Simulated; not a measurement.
**Ti3Cd2: what a guessed cell relaxes into**

Aim: relax a trial structure of Ti3Cd2 and see where it ends.

Computed with an electronic-structure code (DFT PBE, scalar-relativistic, plane waves, PAW, unless a step's input says otherwise).

### Step 1. The structure to begin with

The structure is cubic, space group Pm-3m (No. 221). Conventional cell: a = 4.645 Å, b = 4.645 Å, c = 4.645 Å, α = 90.00°, β = 90.00°, γ = 90.00°. Ti (site symmetry 4/mmm) is surrounded by 2 Cd at 2.32 Å. Around Cd (site symmetry m-3m) lie 6 Ti at 2.32 Å. Around Cd (site symmetry m-3m) lie 12 Ti at 3.28 Å.

As a file:

```cif
data_structure
_symmetry_space_group_name_H-M 'P 1'
_symmetry_Int_Tables_number 1
_cell_length_a 4.6453
_cell_length_b 4.6453
_cell_length_c 4.6453
_cell_angle_alpha 90.000
_cell_angle_beta 90.000
_cell_angle_gamma 90.000
_cell_volume 100.24
loop_
_atom_site_label
_atom_site_type_symbol
_atom_site_fract_x
_atom_site_fract_y
_atom_site_fract_z
_atom_site_occupancy
Ti1 Ti 0.00000 0.50000 0.50000 1
Ti2 Ti 0.50000 0.00000 0.50000 1
Ti3 Ti 0.50000 0.50000 0.00000 1
Cd1 Cd 0.50000 0.50000 0.50000 1
Cd2 Cd 0.00000 0.00000 0.00000 1
```

Recipe of the guess: random cell by space group and Wyckoff sites (Pm-3m, No. 221). Its size is a rough estimate.

### Step 2. The guess as it stands, on a coarse mesh

The input, input.yaml:

```yaml
crystal:
  lattice:
    - [4.64527834, 0.0, 0.0]
    - [0.0, 4.64527834, 0.0]
    - [0.0, 0.0, 4.64527834]
  atoms:
    - { symbol: Ti, position: [0.0, 0.5, 0.5] }
    - { symbol: Ti, position: [0.5, 0.0, 0.5] }
    - { symbol: Ti, position: [0.5, 0.5, 0.0] }
    - { symbol: Cd, position: [0.5, 0.5, 0.5] }
    - { symbol: Cd, position: [0.0, 0.0, 0.0] }
basis:
  ecutwfc: 420
kpoints:
  mp_grid: { grid: [4, 4, 4] }
hamiltonian:
  xc: pbe
scf:
  occupations: { method: gaussian, width: 0.1 }
  lower_state_search: "off"
output:
  forces: true
  stress: true
  eigenvalues: true
```

The run is started by

```bash
$ dft run input.yaml --threads 1 --pin off --max-ram 2048MiB --backend cpu --events-out ev --progress --plain --runs-dir out
```

The program printed (excerpt; [...] marks lines left out):

```text
[...]
SCF converged after 8 iterations
Free energy (F): -24001.160275 eV
[...]
E sigma→0 (E₀):  -24001.153625 eV
Entropy (-TS):   -0.013300 eV (-2.660 meV/atom)
Fermi energy:    12.819314 eV
[...]
--- Forces (eV/Å), atoms counted from 1 ---
  atom   1  Ti     0.00000000     0.00000000     0.00000000
  atom   2  Ti     0.00000000    -0.00000000     0.00000000
  atom   3  Ti     0.00000000     0.00000000     0.00000000
  atom   4  Cd     0.00000000    -0.00000000    -0.00000000
  atom   5  Cd    -0.00000000     0.00000000     0.00000000
[...]
--- Stress (GPa, compression-positive) ---
       19.600208       0.000000       0.000000
        0.000000      19.600208       0.000000
        0.000000       0.000000      19.600208
  P = ⅓ Tr σ = 19.6002 GPa (196.002 kbar)
--- Band table (eV; the first three rows and the last of 10) ---
[...]
```

Wall time 1.8 s (1 thread of Intel Xeon Platinum 8488C (Sapphire Rapids), shared host); peak memory 0.43 GiB.

Read-out: pressure 19.6 GPa, largest force 0.00 eV/Å, gap on this mesh none (metal). A cheap, loose relaxation comes first.

### Step 3. Rough relaxation on the coarse mesh

Edit input.yaml of step 2 so:

```diff
@@ -24 +24,6 @@
   eigenvalues: true
+relax:
+  adjacent_minimum: "off"
+  f_tol: 0.04
+  max_steps: 70
+  cell: { stress_tol: 0.4 }
```

The run is started by

```bash
$ dft run input.yaml --threads 1 --pin off --max-ram 2048MiB --backend cpu --events-out ev --progress --plain --runs-dir out
```

The program printed:

```text
Warning: RAYON_NUM_THREADS=1 ignored (pool sized by the plan → 1); use --threads N
Engine: dft, x86_64-unknown-linux-gnu
Pseudopotentials: kind: paw
Pseudopotential: Ti, paw, valence charge 12, recommended cutoff 420 eV (normal), Ti.paw
Pseudopotential: Cd, paw, valence charge 20, recommended cutoff 420 eV (normal), Cd.paw
Functional definition: PBE
  parameter kappa = 0.804
  parameter beta = 0.06672455060314922
  exchange = pbe_x(kappa = kappa, mu = beta*pi^2/3)
  correlation = pbe_c(beta = beta)
Crystal: 5 atoms, lattice volume = 100.239 Å³
Basis set: ecut = 420 eV, 1935 PW (Γ), exchange–correlation on 64×64×64 points (8 copies of the dense FFT grid, shifted against one another)
Bands: 46, of which v1, the nominal top of the filled ones, is band 38 counted from 1 (37 counted from 0)
Symmetry: 48 space group operations
Space group: Pm-3m (ITA 221), of the structure as read, at distance tolerance 4.6e-5 Å
k-points: 10 of 64
Non-local potential: Ti, projectors of the file, l = 0: 3, l = 1: 2, l = 2: 3, l = 3: 1
Non-local potential: Cd, projectors of the file, l = 0: 3, l = 1: 2, l = 2: 2, l = 3: 1
PAW form: soft (Blöchl's): semilocal exchange-correlation on the pseudo side does not see the compensation charge
PAW one-centre angular grid: Ti, 590 points (default); XC on 64 Gauss nodes
PAW one-centre angular grid: Cd, 590 points (default); XC on 64 Gauss nodes
Initial density: superposition of atomic densities (neutral atoms: chi_scale 0, normalization atom), corrected by the library's trained network
Initial wavefunctions: pseudopotential atomic-orbital guess
Functional: x = pbe(κ = 0.804, μ = 0.2195149727645171), c = pbe(β = 0.06672455060314922)
SCF iter   1: F=—  HF=-24001.193086 eV  |F-HF|=—  |Δ(HF+E_count)|=         —  Δρ=1.65e-2  dr2=2.47e-1  ethr=1.77e-3  ⟨swp⟩=5.1  Hψ=1410  notcnv=0
preconditioner: auto → Kerker (q_TF=auto, 2.605 Å⁻¹)  [metal: Δε(μ)=0.077 eV  Ē_g=7.118 eV  σ=0.100 eV  W_gap=0.40  n_scr=26 (ndim 8)  ℏωp=22.3 eV  f_vac=0.000  D(μ)=2.28/eV (n_scr^D=18)]
SCF iter   2: F=—  HF=-24001.169649 eV  |F-HF|=—  |Δ(HF+E_count)|=   2.34e-2  Δρ=9.34e-3  dr2=7.72e-2  ethr=3.26e-4  ⟨swp⟩=2.0  Hψ=604  notcnv=0  defer=16
SCF iter   3: F=—  HF=-24001.162017 eV  |F-HF|=—  |Δ(HF+E_count)|=   7.63e-3  Δρ=2.03e-3  dr2=9.05e-3  ethr=1.02e-4  ⟨swp⟩=2.0  Hψ=514  notcnv=0  defer=16
SCF iter   4: F=—  HF=-24001.160461 eV  |F-HF|=—  |Δ(HF+E_count)|=   1.56e-3  Δρ=6.52e-4  dr2=9.05e-4  ethr=1.19e-5  ⟨swp⟩=2.0  Hψ=519  notcnv=0  defer=16
SCF iter   5: F=—  HF=-24001.160223 eV  |F-HF|=—  |Δ(HF+E_count)|=   2.38e-4  Δρ=1.90e-4  dr2=3.46e-5  ethr=1.19e-6  ⟨swp⟩=2.0  Hψ=548  notcnv=0  defer=16
SCF iter   6: F=—  HF=-24001.160275 eV  |F-HF|=—  |Δ(HF+E_count)|=   5.14e-5  Δρ=5.19e-5  dr2=2.43e-6  ethr=4.55e-8  ⟨swp⟩=2.0  Hψ=818  notcnv=0  defer=16
SCF iter   7: F=—  HF=-24001.160275 eV  |F-HF|=—  |Δ(HF+E_count)|=   1.26e-8  Δρ=1.70e-5  dr2=2.51e-7  ethr=3.20e-9  ⟨swp⟩=2.0  Hψ=808  notcnv=0  defer=16
SCF iter   8: F=-24001.160275 eV  HF=-24001.160275 eV  |F-HF|=7.78e-9  |Δ(HF+E_count)|=   3.87e-9  Δρ=5.02e-6  dr2=2.14e-8  ethr=1.32e-10  ⟨swp⟩=8.4  Hψ=1695  notcnv=0
SCF 1 converged in 8 iterations: F = -24001.160275 eV  dr2 = 2.14e-8
relax step   1: F+E_penalty+E_count = -24001.16027454 eV  Δ(F+E_penalty+E_count) = +0.000e0 eV  max|allowed force component| = 1.024e-28 eV/Å  Δτ_max = 0.0000 Å  P = +19.600 GPa  Ω = 100.239 Å³  (8 SCF iters, dr2 threshold 1.00e-7 eV, accepted)
Crystal: 5 atoms, lattice volume = 115.625 Å³
Basis set: ecut = 420 eV, 2301 PW (Γ), exchange–correlation on 64×64×64 points (8 copies of the dense FFT grid, shifted against one another)
Initial density: handed on by an earlier stage of this run
Initial wavefunctions: those handed on with the density
iter 1 solved again at ethr=3.04e-4 eV; its pass at ethr=3.10e-3 eV (dr2=2.31e-1 eV) is discarded
SCF iter   1: F=—  HF=-24002.278328 eV  |F-HF|=—  |Δ(HF+E_count)|=         —  Δρ=1.10e-2  dr2=2.32e-1  ethr=3.04e-4  ⟨swp⟩=1.0  Hψ=2203  notcnv=0
preconditioner: auto → Kerker (q_TF=auto, 2.544 Å⁻¹)  [metal: Δε(μ)=0.071 eV  Ē_g=6.808 eV  σ=0.100 eV  W_gap=0.38  n_scr=26 (ndim 8)  ℏωp=20.7 eV  f_vac=0.000  D(μ)=4.01/eV (n_scr^D=26)]
SCF iter   2: F=—  HF=-24002.229140 eV  |F-HF|=—  |Δ(HF+E_count)|=   4.92e-2  Δρ=4.66e-3  dr2=4.88e-2  ethr=3.04e-4  ⟨swp⟩=2.1  Hψ=718  notcnv=0
SCF iter   3: F=—  HF=-24002.215065 eV  |F-HF|=—  |Δ(HF+E_count)|=   1.41e-2  Δρ=1.85e-3  dr2=7.92e-3  ethr=6.42e-5  ⟨swp⟩=2.3  Hψ=656  notcnv=0
SCF iter   4: F=—  HF=-24002.212775 eV  |F-HF|=—  |Δ(HF+E_count)|=   2.29e-3  Δρ=5.01e-4  dr2=4.62e-4  ethr=1.04e-5  ⟨swp⟩=2.0  Hψ=618  notcnv=0  defer=1
SCF iter   5: F=—  HF=-24002.213361 eV  |F-HF|=—  |Δ(HF+E_count)|=   5.86e-4  Δρ=2.31e-4  dr2=9.26e-5  ethr=6.07e-7  ⟨swp⟩=2.9  Hψ=769  notcnv=0  defer=1
SCF iter   6: F=—  HF=-24002.213342 eV  |F-HF|=—  |Δ(HF+E_count)|=   1.91e-5  Δρ=6.36e-5  dr2=4.96e-6  ethr=1.22e-7  ⟨swp⟩=2.0  Hψ=627  notcnv=0  defer=1
SCF iter   7: F=-24002.213342 eV  HF=-24002.213342 eV  |F-HF|=8.12e-8  |Δ(HF+E_count)|=   5.36e-7  Δρ=1.18e-5  dr2=1.83e-7  ethr=6.58e-10  ⟨swp⟩=6.4  Hψ=2228  notcnv=0
the search or the solves at the SCF's close seem to have found levels that the self-consistency loop had missed (the run counts 1). By its estimate they hold under 1e-12 electrons; where the run keeps them, the occupations were computed again with them
SCF 2 converged in 7 iterations: F = -24002.213342 eV  dr2 = 1.83e-7
relax step   2: F+E_penalty+E_count = -24002.21334159 eV  Δ(F+E_penalty+E_count) = -1.053e0 eV  max|allowed force component| = 6.022e-29 eV/Å  Δτ_max = 0.0000 Å  P = +4.148 GPa  Ω = 115.625 Å³  energy of the carried Pulay correction = -3.970e-3 eV  (7 SCF iters, dr2 threshold 5.00e-7 eV, accepted)
Crystal: 5 atoms, lattice volume = 120.586 Å³
Basis set: ecut = 420 eV, 2373 PW (Γ), exchange–correlation on 64×64×64 points (8 copies of the dense FFT grid, shifted against one another)
iter 1 solved again at ethr=1.70e-5 eV; its pass at ethr=3.10e-3 eV (dr2=1.29e-2 eV) is discarded
SCF iter   1: F=—  HF=-24002.293288 eV  |F-HF|=—  |Δ(HF+E_count)|=         —  Δρ=2.78e-3  dr2=1.42e-2  ethr=1.70e-5  ⟨swp⟩=1.6  Hψ=1936  notcnv=0
preconditioner: auto → Kerker (q_TF=auto, 2.526 Å⁻¹)  [metal: Δε(μ)=0.066 eV  Ē_g=6.464 eV  σ=0.100 eV  W_gap=0.34  n_scr=26 (ndim 8)  ℏωp=20.3 eV  f_vac=0.000  D(μ)=4.89/eV (n_scr^D=32)]
SCF iter   2: F=—  HF=-24002.290032 eV  |F-HF|=—  |Δ(HF+E_count)|=   3.26e-3  Δρ=1.23e-3  dr2=3.31e-3  ethr=1.70e-5  ⟨swp⟩=2.0  Hψ=578  notcnv=0
SCF iter   3: F=—  HF=-24002.289035 eV  |F-HF|=—  |Δ(HF+E_count)|=   9.97e-4  Δρ=4.42e-4  dr2=4.78e-4  ethr=4.36e-6  ⟨swp⟩=2.0  Hψ=615  notcnv=0
SCF iter   4: F=—  HF=-24002.289807 eV  |F-HF|=—  |Δ(HF+E_count)|=   7.72e-4  Δρ=1.10e-4  dr2=2.67e-5  ethr=6.29e-7  ⟨swp⟩=2.0  Hψ=604  notcnv=0
SCF iter   5: F=—  HF=-24002.289802 eV  |F-HF|=—  |Δ(HF+E_count)|=   4.68e-6  Δρ=4.74e-5  dr2=4.06e-6  ethr=3.51e-8  ⟨swp⟩=2.8  Hψ=785  notcnv=0
SCF iter   6: F=-24002.289801 eV  HF=-24002.289801 eV  |F-HF|=7.30e-8  |Δ(HF+E_count)|=   7.03e-7  Δρ=1.43e-5  dr2=2.00e-7  ethr=6.58e-10  ⟨swp⟩=5.1  Hψ=2195  notcnv=0
SCF 3 converged in 6 iterations: F = -24002.289801 eV  dr2 = 2.00e-7
relax step   3: F+E_penalty+E_count = -24002.28980140 eV  Δ(F+E_penalty+E_count) = -7.646e-2 eV  max|allowed force component| = 1.320e-28 eV/Å  Δτ_max = 0.0000 Å  P = +0.970 GPa  Ω = 120.586 Å³  energy of the carried Pulay correction = -5.132e-3 eV  (6 SCF iters, dr2 threshold 5.00e-7 eV, accepted)
Crystal: 5 atoms, lattice volume = 122.187 Å³
iter 1 solved again at ethr=1.65e-6 eV; its pass at ethr=3.10e-3 eV (dr2=1.25e-3 eV) is discarded
SCF iter   1: F=—  HF=-24002.294062 eV  |F-HF|=—  |Δ(HF+E_count)|=         —  Δρ=8.44e-4  dr2=1.28e-3  ethr=1.65e-6  ⟨swp⟩=1.6  Hψ=1936  notcnv=0
preconditioner: auto → Kerker (q_TF=auto, 2.521 Å⁻¹)  [metal: Δε(μ)=0.065 eV  Ē_g=6.379 eV  σ=0.100 eV  W_gap=0.33  n_scr=26 (ndim 8)  ℏωp=20.2 eV  f_vac=0.000  D(μ)=5.21/eV (n_scr^D=32)]
SCF iter   2: F=—  HF=-24002.293783 eV  |F-HF|=—  |Δ(HF+E_count)|=   2.79e-4  Δρ=3.75e-4  dr2=3.08e-4  ethr=1.65e-6  ⟨swp⟩=2.0  Hψ=550  notcnv=0
SCF iter   3: F=—  HF=-24002.294603 eV  |F-HF|=—  |Δ(HF+E_count)|=   8.20e-4  Δρ=1.31e-4  dr2=4.42e-5  ethr=4.06e-7  ⟨swp⟩=2.0  Hψ=610  notcnv=0
SCF iter   4: F=—  HF=-24002.294590 eV  |F-HF|=—  |Δ(HF+E_count)|=   1.24e-5  Δρ=3.44e-5  dr2=2.52e-6  ethr=5.82e-8  ⟨swp⟩=2.0  Hψ=604  notcnv=0
iter 5 did not close the SCF: its close was put off for the readings that it lacked (scf_convergence_deferred on its scf_iter line)
SCF iter   5: F=-24002.294590 eV  HF=-24002.294590 eV  |F-HF|=3.36e-7  |Δ(HF+E_count)|=   4.42e-7  Δρ=1.49e-5  dr2=3.97e-7  ethr=3.32e-9  ⟨swp⟩=2.7  Hψ=804  notcnv=0
SCF iter   6: F=-24002.294590 eV  HF=-24002.294590 eV  |F-HF|=5.77e-9  |Δ(HF+E_count)|=   6.75e-8  Δρ=4.31e-6  dr2=1.84e-8  ethr=5.23e-10  ⟨swp⟩=3.5  Hψ=1652  notcnv=0
SCF 4 converged in 6 iterations: F = -24002.294590 eV  dr2 = 1.84e-8
relax step   4: F+E_penalty+E_count = -24002.29458979 eV  Δ(F+E_penalty+E_count) = -4.788e-3 eV  max|allowed force component| = 2.146e-29 eV/Å  Δτ_max = 0.0000 Å  P = +0.070 GPa  Ω = 122.187 Å³  energy of the carried Pulay correction = -5.497e-3 eV  (6 SCF iters, dr2 threshold 5.00e-7 eV, accepted)
Basis set: ecut = 420 eV, 2373 PW (Γ), exchange–correlation on 72×72×72 points (8 copies of the dense FFT grid, shifted against one another)
Initial wavefunctions: pseudopotential atomic-orbital guess (no wavefunctions were taken with the density)
iter 1 solved again at ethr=2.64e-7 eV; its pass at ethr=3.10e-3 eV (dr2=2.00e-4 eV) is discarded
SCF iter   1: F=—  HF=-24002.303753 eV  |F-HF|=—  |Δ(HF+E_count)|=         —  Δρ=4.89e-4  dr2=1.60e-5  ethr=2.64e-7  ⟨swp⟩=3.1  Hψ=2536  notcnv=0
preconditioner: auto → Kerker (q_TF=auto, 2.521 Å⁻¹)  [metal: Δε(μ)=0.065 eV  Ē_g=6.359 eV  σ=0.100 eV  W_gap=0.33  n_scr=26 (ndim 8)  ℏωp=20.2 eV  f_vac=0.000  D(μ)=5.25/eV (n_scr^D=32)]
SCF iter   2: F=—  HF=-24002.304260 eV  |F-HF|=—  |Δ(HF+E_count)|=   5.07e-4  Δρ=2.57e-4  dr2=1.14e-5  ethr=2.11e-8  ⟨swp⟩=2.0  Hψ=762  notcnv=0
SCF iter   3: F=—  HF=-24002.304433 eV  |F-HF|=—  |Δ(HF+E_count)|=   1.73e-4  Δρ=6.51e-5  dr2=8.32e-7  ethr=1.50e-8  ⟨swp⟩=2.0  Hψ=515  notcnv=0
SCF iter   4: F=—  HF=-24002.304473 eV  |F-HF|=—  |Δ(HF+E_count)|=   4.01e-5  Δρ=3.98e-6  dr2=1.66e-8  ethr=1.09e-9  ⟨swp⟩=2.5  Hψ=684  notcnv=0
iter 5 did not close the SCF: its close was put off for the readings that it lacked (scf_convergence_deferred on its scf_iter line)
SCF iter   5: F=-24002.304473 eV  HF=-24002.304473 eV  |F-HF|=3.13e-10  |Δ(HF+E_count)|=   9.66e-9  Δρ=9.09e-7  dr2=1.18e-9  ethr=2.19e-11  ⟨swp⟩=2.5  Hψ=731  notcnv=0
SCF iter   6: F=-24002.304473 eV  HF=-24002.304473 eV  |F-HF|=1.38e-10  |Δ(HF+E_count)|=  1.96e-10  Δρ=4.44e-7  dr2=2.31e-10  ethr=1.55e-12  ⟨swp⟩=2.0  Hψ=1618  notcnv=0
SCF 5 converged in 6 iterations: F = -24002.304473 eV  dr2 = 2.31e-10
relax step   5: F+E_penalty+E_count = -24002.30447336 eV  Δ(F+E_penalty+E_count) = -9.884e-3 eV  max|allowed force component| = 1.172e-29 eV/Å  Δτ_max = 0.0000 Å  P = +0.243 GPa  Ω = 122.187 Å³  stress off target by 2.43e-1 GPa  SCF on the basis re-selected at this cell (its energy is not comparable with the rows above)  (6 SCF iters)
basis re-selected at this cell: Δ(F+E_penalty+E_count) = -9.884e-3 eV, ΔP = +0.173 GPa vs the last step (what re-selecting the basis moved, of the pressure what is left beyond the Pulay correction that the steps carried, after the strain that the cell walked since its last selection, with what the two solves' SCF thresholds leave and, on support functions, any second-order correction that the steps lacked; it is no measure of the basis error at this ecutwfc). The dense FFT grid was sized anew with the basis: this SCF ran on 36×36×36 points, the steps before it on 32×32×32, so part of this shift can come from that change (see relax.cell in the input reference). This SCF's stress stands 2.43e-1 GPa from its target on what of the cell is left free (relax.cell.stress_tol is 4.00e-1 GPa) and its largest allowed force component is 1.17e-29 eV/Å (relax.f_tol is 4.00e-2 eV/Å): within both
SCF converged after 6 iterations
Free energy (F): -24002.304473 eV
Harris-Foulkes:  -24002.304473 eV  (|F-HF|=1.38e-10)
Internal energy: -24002.278255 eV  (E = F + TS)
E sigma→0 (E₀):  -24002.291364 eV
Entropy (-TS):   -0.026218 eV (-5.244 meV/atom)
Fermi energy:    9.911066 eV
--- Per-component energies (eV) ---
  E_band       = -1570.232089
  E_kinetic    = 1816.393647
  E_local      = -10535.435762  (includes V_loc(G=0)·N_el)
  E_nonlocal   = 89.687655
  E_hartree    = 4722.777798
  E_xc         = -642.022242
  E_vxc        = -803.987765  (∫ρ·V_xc dr)
  E_paw        = -11303.255200  (= ΣΔE_a)
  E_vpaw       = -1582.446415  (= ΣTr[D̂ρ^β])
  E_aug_tail   = 0.000361  (compensation charges beyond the density's cutoff)
  E_ewald      = -8150.424513
  E_smearing   = -0.026218  (= −TS)
  E_closure    = -0.000000  (closes the sum)
  Σ components = -24002.304473   (vs F -24002.304473, Δ=0.00e0)
--- Forces (eV/Å), atoms counted from 1 ---
  atom   1  Ti     0.00000000     0.00000000     0.00000000
  atom   2  Ti    -0.00000000    -0.00000000    -0.00000000
  atom   3  Ti     0.00000000     0.00000000     0.00000000
  atom   4  Cd     0.00000000    -0.00000000     0.00000000
  atom   5  Cd    -0.00000000    -0.00000000     0.00000000
  max |Σ_I F_I| component: 1.50e-29 eV/Å
--- Stress (GPa, compression-positive) ---
        0.243343      -0.000000      -0.000000
       -0.000000       0.243343       0.000000
       -0.000000       0.000000       0.243343
  P = ⅓ Tr σ = 0.2433 GPa (2.433 kbar)
--- Band table (eV; the first three rows and the last of 10) ---
  k-point 0: bands = ["-93.5150", "-91.8934", "-54.5541", "-54.5541", "-54.5541", "-52.9368", "-52.9368", "-52.9368", "-47.5129", "-47.5026", "-47.5026", "-23.7921", "-23.7921", "-23.7921", "-23.7625", "-23.7625", "-23.7625", "-23.7170", "-23.7170", "-23.7170", "0.0747", "0.0747", "0.4430", "0.4430", "0.4430", "2.2584", "2.2584", "2.2823", "2.2823", "2.2823", "3.3090", "6.5984", "9.4932", "9.4932", "9.8507", "9.8507", "9.8507", "10.0258", "10.0258", "10.0258", "10.9378", "10.9378", "10.9378", "11.6312", "11.6675", "11.6675"]
  k-point 1: bands = ["-93.5150", "-91.8934", "-54.5547", "-54.5541", "-54.5541", "-52.9368", "-52.9368", "-52.9368", "-47.5112", "-47.5026", "-47.5026", "-23.7871", "-23.7871", "-23.7867", "-23.7643", "-23.7643", "-23.7628", "-23.7340", "-23.7205", "-23.7205", "0.0764", "0.2021", "0.4459", "0.4746", "0.4746", "2.2634", "2.2789", "2.2791", "2.2791", "2.2816", "3.6989", "6.5188", "8.5753", "9.5876", "9.5876", "9.7433", "9.8435", "9.8435", "9.9154", "9.9669", "10.8327", "10.9814", "11.0069", "11.0069", "11.3967", "11.6679"]
  k-point 2: bands = ["-93.5151", "-91.8934", "-54.5553", "-54.5541", "-54.5541", "-52.9368", "-52.9368", "-52.9368", "-47.5094", "-47.5027", "-47.5026", "-23.7801", "-23.7801", "-23.7725", "-23.7678", "-23.7678", "-23.7630", "-23.7599", "-23.7243", "-23.7243", "0.0782", "0.3274", "0.4487", "0.5067", "0.5067", "2.2683", "2.2756", "2.2756", "2.2809", "2.2989", "4.4015", "5.8628", "8.5041", "9.3219", "9.3596", "9.3596", "9.7362", "9.7362", "9.9979", "10.1388", "10.5655", "10.7105", "10.9497", "10.9497", "11.0052", "11.6683"]
  k-point 9: bands = ["-93.5151", "-91.8934", "-54.5553", "-54.5553", "-54.5553", "-52.9368", "-52.9368", "-52.9368", "-47.5027", "-47.5027", "-47.5027", "-23.8158", "-23.7961", "-23.7961", "-23.7961", "-23.7404", "-23.7404", "-23.7404", "-23.7316", "-23.7316", "0.5043", "0.5043", "0.5688", "0.5688", "0.5688", "2.2440", "2.2440", "2.2440", "2.3232", "2.3232", "6.3733", "7.1821", "7.5231", "7.5231", "7.5231", "9.8040", "9.8040", "9.8040", "10.2121", "10.2121", "10.2121", "10.4362", "10.4362", "10.4362", "11.1308", "11.1308"]
--- Relaxed structure (4 steps of the walk, 4 accepted, 1 SCFs on fresh bases) ---
  F+E_penalty+E_count = -24002.30447336 eV   max|allowed force component| = 1.172e-29 eV/Å   (the final SCF, on the basis selected at the relaxed cell)
  cell:  # Å, volume = 122.1868 Å³
    - [4.962205130074777, -1.2939841813851739e-34, -2.5679065925163143e-34]
    - [-6.429797366417803e-34, 4.962205130074777, 1.2839532962581572e-34]
    - [-5.1358131850326295e-34, 1.2839532962581572e-34, 4.962205130074777]
  atoms:
    - { symbol: Ti, position: [-7.68736519924762e-36, 0.5, 0.5] }
    - { symbol: Ti, position: [0.5, 7.341865640312619e-37, 0.5] }
    - { symbol: Ti, position: [0.5, 0.5, 4.3187444919390996e-38] }
    - { symbol: Cd, position: [0.5, 0.5, 0.5] }
    - { symbol: Cd, position: [3.1094960352699964e-36, -4.448306828742141e-36, 1.3388107931861942e-36] }
```

Wall time 12 s (1 thread of Intel Xeon Platinum 8488C (Sapphire Rapids), shared host); peak memory 0.47 GiB.

Step by step:

```
step  E - E(step 1) (eV/cell)  largest force component (eV/Å)  pressure (GPa)  volume (Å³)
   1                   0.0000                          0.0000           19.60       100.24
   2                  -1.0531                          0.0000            4.15       115.62
   3                  -1.1295                          0.0000            0.97       120.59
   4                  -1.1343                          0.0000            0.07       122.19
   5                  -1.1442                          0.0000            0.24       122.19
```

Step 1 is the start. Step 5 repeats the geometry before it on a plane-wave basis chosen anew for that cell, so its energy need not be comparable with the rows above.

|  | before | after | change |
| --- | --- | --- | --- |
| a (Å) | 4.645 | 4.962 | +6.8 % |
| b (Å) | 4.645 | 4.962 | +6.8 % |
| c (Å) | 4.645 | 4.962 | +6.8 % |
| volume (Å³/atom) | 20.05 | 24.44 | +21.9 % |
| shortest distance (Å) | 2.323 | 2.481 | +6.8 % |
| space group (0.01 Å) | Pm-3m | Pm-3m | same |

The run keeps the 48 symmetry operations of the start, so it could not have lowered the symmetry.

[end of part 1 of 2]
